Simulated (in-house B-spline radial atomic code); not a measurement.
**Ts¹¹⁺: excited configurations**

Wanted: excitation energies of Ts¹¹⁺ as differences of total energies (ΔSCF).

Method: Dirac-Hartree-Fock, average of configuration, Fermi nucleus, basis-set limit. Code: in-house B-spline radial atomic code version 1.

**1. What is computed**

* element: tennessine (Z = 117)
* charge: +11
* electrons: 106
* configuration: [Rn] 5f14 6d5 7s1
* Hamiltonian: Dirac-Coulomb
* nucleus: Fermi, rms radius 6.129 fm

The outer shells:

[Rn] 5f14 6d5 7s1
```
[Rn] core
5f [↑↓][↑↓][↑↓][↑↓][↑↓][↑↓][↑↓]
6d [↑ ][↑ ][↑ ][↑ ][↑ ]
7s [↑ ]
```

The boxes draw the filling by Hund's rule, which heavy ions in jj coupling don't follow; these runs average over all states of the configuration.

The configuration is taken from the isoelectronic series, and need not be the lowest at this charge.

Input settings:

```ini
Z = 117
electrons = 106.0
configuration = [Rn] 5f14 6d5 7s1
hamiltonian = dirac
method = hf
spin_polarised = False
nucleus = fermi
rms_radius = 6.128898200322215
mass_number = 294
atomic_mass = 294.21084
speed_of_light = 137.035999084
```

The reference is known from an earlier run: -53459.752134 hartree in all. Up to eight levels, counted from the top:

| orbital | occupation | energy (eV) | <r> (bohr) |
| --- | --- | --- | --- |
| 6s1/2 | 2 | -388.94 | 0.8204 |
| 6p1/2 | 2 | -336.54 | 0.8565 |
| 5f5/2 | 6 | -326.13 | 0.6139 |
| 5f7/2 | 8 | -316.67 | 0.6274 |
| 6p3/2 | 4 | -259.72 | 1.036 |
| 6d3/2 | 2 | -193.36 | 1.173 |
| 6d5/2 | 3 | -185.59 | 1.224 |
| 7s1/2 | 1 | -164.32 | 1.562 |

**2. Configuration [Rn] 5f14 6d4 7s1 8g1**

Changes to the settings of step 1:

```diff
@@ -2,3 +2,3 @@
 electrons = 106.0
-configuration = [Rn] 5f14 6d5 7s1
+configuration = [Rn] 5f14 6d4 7s1 8g1
 hamiltonian = dirac
```

From the run's result record (rounded, not every field):

```text
{
  "status": "converged",
  "iterations": 10,
  "energy [hartree]": {"total": -53454.2184306, "kinetic": 80589.0700099, "nuclear": -151292.729607, "coulomb": 17977.6732819, "exact_exchange": -728.232115905},
  "breit [hartree]": {"gaunt": 105.9888, "retardation": -10.51893, "frequency_dependence": -3.082559},
  "qed [hartree]": {"uehling": -43.66931, "wichmann_kroll": 2.812884},
  "recoil [hartree]": 0.04427234,
  "orbitals [hartree, bohr; first row names the columns]": [
    ["name", "occ", "eps", "<r>"],
    ["1s1/2", 2.0, -7994.7077, 0.0089872],
    ["2s1/2", 2.0, -1676.4047, 0.036795],
    ["2p1/2", 2.0, -1638.5516, 0.028064],
    ["2p3/2", 4.0, -1122.8663, 0.042392],
    ["3s1/2", 2.0, -463.55604, 0.09837],
    ["3p1/2", 2.0, -444.10779, 0.090409],
    ["3p3/2", 4.0, -317.63085, 0.11587],
    ["3d3/2", 4.0, -286.3918, 0.098625],
    ["3d5/2", 6.0, -266.2209, 0.10535],
    ["4s1/2", 2.0, -142.76153, 0.21136],
    ["4p1/2", 2.0, -132.90505, 0.20633],
    ["4p3/2", 4.0, -96.025108, 0.25142],
    ["4d3/2", 4.0, -80.510928, 0.24249],
    ["4d5/2", 6.0, -74.84649, 0.25416],
    ["5s1/2", 2.0, -44.766379, 0.41703],
    ["5p1/2", 2.0, -40.138471, 0.42182],
    ["5p3/2", 4.0, -29.301216, 0.50647],
    ["4f5/2", 6.0, -54.605225, 0.23306],
    ["4f7/2", 8.0, -52.934402, 0.23845],
    ["5d3/2", 4.0, -22.428466, 0.5306],
    ["5d5/2", 6.0, -20.914778, 0.55444],
    ["6s1/2", 2.0, -14.811352, 0.81785],
    ["6p1/2", 2.0, -12.869428, 0.85279],
    ["6p3/2", 4.0, -10.007779, 1.0289],
    ["5f5/2", 6.0, -12.529348, 0.61268],
    ["5f7/2", 8.0, -12.180944, 0.62605],
    ["6d3/2", 1.6, -7.5658544, 1.1591],
    ["6d5/2", 2.4, -7.2718732, 1.2087],
    ["7s1/2", 1.0, -6.4098456, 1.5379],
    ["8g7/2", 0.44444, -1.3780769, 5.6444],
    ["8g9/2", 0.55556, -1.375728, 5.6543]
  ],
  "sum_r [bohr^k]": {"-1": 1294.53, "1": 47.06417, "2": 66.99641},
  "energy_minus_base [hartree]": 5.53370345
}
```

Run time: 2.4 s. Hardware: 1 thread, shared host.

energy_minus_base is the energy less that of the reference run.

**3. Configuration [Rn] 5f14 6d5 9s1**

Changes to the settings of step 2:

```diff
@@ -2,3 +2,3 @@
 electrons = 106.0
-configuration = [Rn] 5f14 6d4 7s1 8g1
+configuration = [Rn] 5f14 6d5 9s1
 hamiltonian = dirac
```

Result record:

```text
{
  "status": "converged",
  "iterations": 9,
  "energy [hartree]": {"total": -53456.0606739, "kinetic": 80587.4173759, "nuclear": -151314.719581, "coulomb": 18000.0596184, "exact_exchange": -728.818086738},
  "breit [hartree]": {"gaunt": 105.9871, "retardation": -10.51908, "frequency_dependence": -3.082821},
  "qed [hartree]": {"uehling": -43.66391, "wichmann_kroll": 2.812573},
  "recoil [hartree]": 0.04427394,
  "orbitals [hartree, bohr; first row names the columns]": [
    ["name", "occ", "eps", "<r>"],
    ["1s1/2", 2.0, -7994.4855, 0.0089872],
    ["2s1/2", 2.0, -1676.1694, 0.036795],
    ["2p1/2", 2.0, -1638.3202, 0.028064],
    ["2p3/2", 4.0, -1122.6331, 0.042392],
    ["3s1/2", 2.0, -463.32796, 0.098372],
    ["3p1/2", 2.0, -443.88102, 0.09041],
    ["3p3/2", 4.0, -317.40703, 0.11588],
    ["3d3/2", 4.0, -286.16648, 0.098626],
    ["3d5/2", 6.0, -265.99641, 0.10535],
    ["4s1/2", 2.0, -142.54319, 0.21136],
    ["4p1/2", 2.0, -132.68957, 0.20634],
    ["4p3/2", 4.0, -95.81094, 0.25142],
    ["4d3/2", 4.0, -80.298374, 0.2425],
    ["4d5/2", 6.0, -74.634332, 0.25417],
    ["5s1/2", 2.0, -44.556097, 0.41709],
    ["5p1/2", 2.0, -39.933703, 0.42182],
    ["5p3/2", 4.0, -29.095233, 0.50643],
    ["4f5/2", 6.0, -54.390777, 0.23308],
    ["4f7/2", 8.0, -52.720205, 0.23847],
    ["5d3/2", 4.0, -22.22571, 0.53061],
    ["5d5/2", 6.0, -20.711964, 0.5545],
    ["6s1/2", 2.0, -14.613437, 0.82003],
    ["6p1/2", 2.0, -12.694664, 0.85504],
    ["6p3/2", 4.0, -9.8533122, 1.0304],
    ["5f5/2", 6.0, -12.326827, 0.61341],
    ["5f7/2", 8.0, -11.978488, 0.62683],
    ["6d3/2", 2.0, -7.4036143, 1.1635],
    ["6d5/2", 3.0, -7.1110704, 1.2138],
    ["9s1/2", 1.0, -2.3370054, 3.9008]
  ],
  "sum_r [bohr^k]": {"-1": 1294.718, "1": 45.01634, "2": 46.45668},
  "energy_minus_base [hartree]": 3.6914601
}
```

Run time: 1.9 s. Hardware: 1 thread, shared host.

Radial density 4πr²n(r) and radial functions P(r) = rR(r):

```
r (bohr)      4πr²n    6d5/2    9s1/2
 0.00148      137.0   0.0001   0.0521
 0.00240      186.4   0.0003   0.0558
 0.00388      221.6   0.0011   0.0507
 0.00627      219.9   0.0041   0.0296
  0.0101      189.5   0.0139  -0.0115
  0.0164      194.6   0.0442  -0.0616
  0.0265      238.2   0.1190  -0.0715
  0.0428      207.4   0.2475   0.0125
  0.0693      231.2   0.3116   0.1064
   0.112      205.1   0.0229  -0.0214
   0.181      191.8  -0.4164  -0.1293
   0.293      112.7   0.0418   0.1638
   0.473      84.36   0.6053  -0.0426
   0.765      41.08  -0.4581  -0.1814
    1.24      12.77  -1.0779   0.3602
    2.00     0.8636  -0.3629  -0.3749
    3.23    0.07419  -0.0178   0.2699
    5.22     0.1961   0.0000   0.4428
    8.45  0.0001350   0.0000   0.0116
    13.7  5.358e-10   0.0000   0.0000
```

Clear maxima of the radial density (full grid of the record): 0.0049, 0.026, 0.088, 0.18, 4.1 bohr.

X-ray form factor of the spherical density:

| sinθ/λ (1/Å) | f (electrons) |
| --- | --- |
| 0 | 106.000 |
| 0.1 | 103.096 |
| 0.2 | 97.116 |
| 0.3 | 89.242 |
| 0.4 | 80.731 |
| 0.6 | 65.904 |
| 0.8 | 55.055 |
| 1 | 47.143 |
| 1.4 | 36.576 |
| 1.8 | 29.692 |
| 2.5 | 20.938 |
| 4 | 12.672 |
| 6 | 8.232 |

**4. Configuration [Rn] 5f14 6d5 9g1**

Changes to the settings of step 3:

```diff
@@ -2,3 +2,3 @@
 electrons = 106.0
-configuration = [Rn] 5f14 6d5 9s1
+configuration = [Rn] 5f14 6d5 9g1
 hamiltonian = dirac
```

Result record:

```text
{
  "status": "converged",
  "iterations": 9,
  "energy [hartree]": {"total": -53454.7830888, "kinetic": 80585.2949798, "nuclear": -151298.334901, "coulomb": 17987.055378, "exact_exchange": -728.798545801},
  "breit [hartree]": {"gaunt": 105.9846, "retardation": -10.51876, "frequency_dependence": -3.082887},
  "qed [hartree]": {"uehling": -43.66271, "wichmann_kroll": 2.812505},
  "recoil [hartree]": 0.04427227,
  "orbitals [hartree, bohr; first row names the columns]": [
    ["name", "occ", "eps", "<r>"],
    ["1s1/2", 2.0, -7994.6181, 0.0089872],
    ["2s1/2", 2.0, -1676.2982, 0.036795],
    ["2p1/2", 2.0, -1638.4503, 0.028064],
    ["2p3/2", 4.0, -1122.762, 0.042392],
    ["3s1/2", 2.0, -463.45373, 0.098372],
    ["3p1/2", 2.0, -444.00765, 0.090409],
    ["3p3/2", 4.0, -317.53274, 0.11588],
    ["3d3/2", 4.0, -286.29282, 0.098626],
    ["3d5/2", 6.0, -266.12251, 0.10535],
    ["4s1/2", 2.0, -142.66573, 0.21136],
    ["4p1/2", 2.0, -132.8129, 0.20633],
    ["4p3/2", 4.0, -95.93348, 0.25142],
    ["4d3/2", 4.0, -80.421327, 0.24249],
    ["4d5/2", 6.0, -74.757116, 0.25417],
    ["5s1/2", 2.0, -44.676584, 0.41711],
    ["5p1/2", 2.0, -40.055242, 0.42182],
    ["5p3/2", 4.0, -29.216844, 0.50643],
    ["4f5/2", 6.0, -54.514058, 0.23308],
    ["4f7/2", 8.0, -52.843406, 0.23846],
    ["5d3/2", 4.0, -22.347857, 0.53062],
    ["5d5/2", 6.0, -20.834158, 0.55451],
    ["6s1/2", 2.0, -14.733824, 0.82015],
    ["6p1/2", 2.0, -12.816587, 0.855],
    ["6p3/2", 4.0, -9.9742425, 1.0302],
    ["5f5/2", 6.0, -12.449553, 0.61341],
    ["5f7/2", 8.0, -12.101244, 0.62683],
    ["6d3/2", 2.0, -7.5242738, 1.1631],
    ["6d5/2", 3.0, -7.2313127, 1.2133],
    ["9g7/2", 0.44444, -1.0602037, 7.6086],
    ["9g9/2", 0.55556, -1.0586546, 7.6199]
  ],
  "sum_r [bohr^k]": {"-1": 1294.578, "1": 48.72729, "2": 95.50072},
  "energy_minus_base [hartree]": 4.9690452
}
```

Run time: 2.2 s. Hardware: 1 thread, shared host.

**5. Configuration [Rn] 5f14 6d4 7s1 10f1**

Changes to the settings of step 4:

```diff
@@ -2,3 +2,3 @@
 electrons = 106.0
-configuration = [Rn] 5f14 6d5 9g1
+configuration = [Rn] 5f14 6d4 7s1 10f1
 hamiltonian = dirac
```

Result record:

```text
{
  "status": "converged",
  "iterations": 10,
  "energy [hartree]": {"total": -53453.9172511, "kinetic": 80588.8358833, "nuclear": -151284.436289, "coulomb": 17969.9013882, "exact_exchange": -728.218233439},
  "breit [hartree]": {"gaunt": 105.9896, "retardation": -10.51906, "frequency_dependence": -3.082573},
  "qed [hartree]": {"uehling": -43.66935, "wichmann_kroll": 2.812887},
  "recoil [hartree]": 0.04427202,
  "orbitals [hartree, bohr; first row names the columns]": [
    ["name", "occ", "eps", "<r>"],
    ["1s1/2", 2.0, -7994.7788, 0.0089872],
    ["2s1/2", 2.0, -1676.4763, 0.036795],
    ["2p1/2", 2.0, -1638.6231, 0.028064],
    ["2p3/2", 4.0, -1122.938, 0.042392],
    ["3s1/2", 2.0, -463.62923, 0.09837],
    ["3p1/2", 2.0, -444.18076, 0.090409],
    ["3p3/2", 4.0, -317.70467, 0.11587],
    ["3d3/2", 4.0, -286.46508, 0.098626],
    ["3d5/2", 6.0, -266.2944, 0.10535],
    ["4s1/2", 2.0, -142.83818, 0.21136],
    ["4p1/2", 2.0, -132.98154, 0.20633],
    ["4p3/2", 4.0, -96.102324, 0.25142],
    ["4d3/2", 4.0, -80.587862, 0.24249],
    ["4d5/2", 6.0, -74.923574, 0.25417],
    ["5s1/2", 2.0, -44.843799, 0.41702],
    ["5p1/2", 2.0, -40.215722, 0.42181],
    ["5p3/2", 4.0, -29.377153, 0.50643],
    ["4f5/2", 6.0, -54.681789, 0.23306],
    ["4f7/2", 8.0, -53.01106, 0.23845],
    ["5d3/2", 4.0, -22.50375, 0.53054],
    ["5d5/2", 6.0, -20.989637, 0.55437],
    ["6s1/2", 2.0, -14.881859, 0.81766],
    ["6p1/2", 2.0, -12.939309, 0.85255],
    ["6p3/2", 4.0, -10.075217, 1.0285],
    ["5f5/2", 6.0, -12.602803, 0.61252],
    ["5f7/2", 8.0, -12.25418, 0.62587],
    ["6d3/2", 1.6, -7.63159, 1.1582],
    ["6d5/2", 2.4, -7.3369715, 1.2078],
    ["7s1/2", 1.0, -6.4708021, 1.5366],
    ["10f5/2", 0.42857, -1.0782945, 7.8948],
    ["10f7/2", 0.57143, -1.0731321, 7.9361]
  ],
  "sum_r [bohr^k]": {"-1": 1294.459, "1": 49.3218, "2": 100.7043},
  "energy_minus_base [hartree]": 5.83488288
}
```

It took 2.3 s on 1 thread, shared host.

**6. [Xe] 4f14 5d9 5f14 6s2 6p6 6d6 7s1**

Changes to the settings of step 5:

```diff
@@ -2,3 +2,3 @@
 electrons = 106.0
-configuration = [Rn] 5f14 6d4 7s1 10f1
+configuration = [Xe] 4f14 5d9 5f14 6s2 6p6 6d6 7s1
 hamiltonian = dirac
```

Result record:

```text
{
  "status": "converged",
  "iterations": 10,
  "energy [hartree]": {"total": -53445.9991242, "kinetic": 80581.5104004, "nuclear": -151285.034503, "coulomb": 17983.9962198, "exact_exchange": -726.471241462},
  "breit [hartree]": {"gaunt": 105.9715, "retardation": -10.5163, "frequency_dependence": -3.082752},
  "qed [hartree]": {"uehling": -43.67077, "wichmann_kroll": 2.812978},
  "recoil [hartree]": 0.04429425,
  "orbitals [hartree, bohr; first row names the columns]": [
    ["name", "occ", "eps", "<r>"],
    ["1s1/2", 2.0, -7994.7845, 0.0089872],
    ["2s1/2", 2.0, -1676.4798, 0.036794],
    ["2p1/2", 2.0, -1638.6288, 0.028064],
    ["2p3/2", 4.0, -1122.9373, 0.042391],
    ["3s1/2", 2.0, -463.59534, 0.098367],
    ["3p1/2", 2.0, -444.15042, 0.090406],
    ["3p3/2", 4.0, -317.66428, 0.11587],
    ["3d3/2", 4.0, -286.43048, 0.098623],
    ["3d5/2", 6.0, -266.25699, 0.10534],
    ["4s1/2", 2.0, -142.7682, 0.21134],
    ["4p1/2", 2.0, -132.91089, 0.20632],
    ["4p3/2", 4.0, -96.023719, 0.25137],
    ["4d3/2", 4.0, -80.505977, 0.24267],
    ["4d5/2", 6.0, -74.839187, 0.25436],
    ["5s1/2", 2.0, -44.681522, 0.41635],
    ["5p1/2", 2.0, -40.03379, 0.42096],
    ["5p3/2", 4.0, -29.132981, 0.50502],
    ["4f5/2", 6.0, -54.607625, 0.23296],
    ["4f7/2", 8.0, -52.93599, 0.23834],
    ["5d3/2", 3.6, -22.305107, 0.52775],
    ["5d5/2", 5.4, -20.780165, 0.55114],
    ["5f5/2", 6.0, -12.330561, 0.60846],
    ["5f7/2", 8.0, -11.975119, 0.62142],
    ["6s1/2", 2.0, -14.54619, 0.81535],
    ["6p1/2", 2.0, -12.610941, 0.85052],
    ["6p3/2", 4.0, -9.7301411, 1.0266],
    ["6d3/2", 2.4, -7.2266551, 1.1587],
    ["6d5/2", 3.6, -6.9277249, 1.2103],
    ["7s1/2", 1.0, -6.1040152, 1.5479]
  ],
  "sum_r [bohr^k]": {"-1": 1294.464, "1": 43.14397, "2": 33.24454},
  "energy_minus_base [hartree]": 13.7530098
}
```

Wall time 1.9 s (1 thread, shared host).

**7. All configurations in order**

| net move | configuration | energy above the reference (eV) | largest <r> (bohr) |
| --- | --- | --- | --- |
| 7s → 9s | [Rn] 5f14 6d5 9s1 | 100.45 | 3.90 |
| 7s → 9g | [Rn] 5f14 6d5 9g1 | 135.21 | 7.62 |
| 6d → 8g | [Rn] 5f14 6d4 7s1 8g1 | 150.58 | 5.65 |
| 6d → 10f | [Rn] 5f14 6d4 7s1 10f1 | 158.78 | 7.94 |
| 5d → 6d | [Xe] 4f14 5d9 5f14 6s2 6p6 6d6 7s1 | 374.24 | 1.55 |

Quantum defects of the promoted electron, δ = n − ζ/√(−2ε) with ζ = 12 and ε its orbital energy in hartree:

| promotion | δ |
| --- | --- |
| 7s → 9s | 3.449 |
| 7s → 9g | 0.756 |
| 6d → 8g | 0.768 |
| 6d → 10f | 1.817 |

The lowest of them is 7s → 9s at 100.45 eV and the highest 5d → 6d at 374.24 eV. Koopmans' estimate of the ionisation threshold is 164.32 eV; 1 configuration exceeds it by over 2 % and could autoionise. Two partly filled shells share a symmetry and can mix in the average, which may lower the energy, for: 5d → 6d. These are averages over configurations, without correlation, not spectroscopic levels.
